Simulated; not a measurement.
Debugging vertical spin-state energies of C₃H₆OSe, SMILES C=C([SeH])CO (the DFT code, driven from Python).

The script, `c3h6ose.py`:
```python
import dft
from ase import Atoms


def main() -> None:
    atoms = Atoms(["C", "C", "Se", "C", "O", "H", "H", "H", "H", "H", "H"], positions=[
        (1.1963, 0.6334, 0.7981),
        (0.2813, -0.2582, 0.3714),
        (0.2505, -1.9832, 1.2037),
        (-0.6187, 0.0438, -0.7335),
        (0.0013, 0.2662, -1.9409),
        (1.8471, 0.4801, 1.5866),
        (1.1899, 1.666, 0.3343),
        (-0.7081, -1.4794, 2.2411),
        (-1.369, -0.8198, -0.8207),
        (-1.3029, 0.9229, -0.4335),
        (-0.7024, 0.4711, -2.586),
    ])
    c3h6ose = dft.Crystal.molecule_from_ase(atoms)

    job = c3h6ose.calculation().basis("def2-TZVP").functional("HF")
    found = {}
    for unpaired in [0, 2]:
        r = job.spin("collinear", total=unpaired).run(threads=1, backend="cpu").report
        s = unpaired / 2
        found[unpaired] = r["free_energy_ev"]
        print(f"2S+1 = {unpaired + 1}: E = {found[unpaired]:.5f} eV, <S^2> = {abs(r['mean_field']['state']['spin_squared']):.3f} (pure state {s * (s + 1):.2f})")
    lowest = min(found, key=found.get)
    for unpaired, e in found.items():
        print(f"multiplicity {unpaired + 1}: {23.060548 * (e - found[lowest]):.1f} kcal/mol above the lowest")


if __name__ == "__main__":
    main()
```

Output of `python c3h6ose.py`:
```text
Traceback (most recent call last):
  File "c3h6ose.py", line 34, in <module>
    main()
    ~~~~^^
  File "c3h6ose.py", line 21, in main
    job = c3h6ose.calculation().basis("def2-TZVP").functional("HF")
          ~~~~~~~~~~~~~~~~~~~~~~~~~~~^^^^^^^^^^^^^
  ...
dft.errors.InputError: .basis: cutoff (an energy: a number in eV, or e.g. 30 * az.Ry) is a number, got 'def2-TZVP'
```
(Library frames cut from the traceback.)

Find the fault and give the corrected script.

The fault: the basis name must go under gaussian=. Mended:

```diff
--- before
+++ after
@@ -20,3 +20,5 @@
 
-    job = c3h6ose.calculation().basis("def2-TZVP").functional("HF")
+    job = c3h6ose.calculation()
+    job = job.basis(gaussian="def2-TZVP")
+    job = job.functional("HF")
     found = {}
```

After the fix:

`python c3h6ose.py` gives:
```text
2S+1 = 1: E = -70526.89031 eV, <S^2> = 0.117 (pure state 0.00)
2S+1 = 3: E = -70524.01116 eV, <S^2> = 2.029 (pure state 2.00)
multiplicity 1: 0.0 kcal/mol above the lowest
multiplicity 3: 66.4 kcal/mol above the lowest
```

Notes:
- Total energies depend on the basis set; only differences at equal settings carry meaning.
- The geometry is a force-field or estimated start, not a minimum of this method, and the basis set is short of its limit. All parts are taken at fixed geometry, without zero-point energy.
- The expectation value of S² is noticeably off S(S+1) in at least one run, so that state is spin-contaminated.
- Hartree-Fock leaves correlation out, so it favours high-spin states too much.
- It ran for 2.6 min on 1 thread of Arm Neoverse V2, with other jobs on the host, peak memory 1.1 GiB.
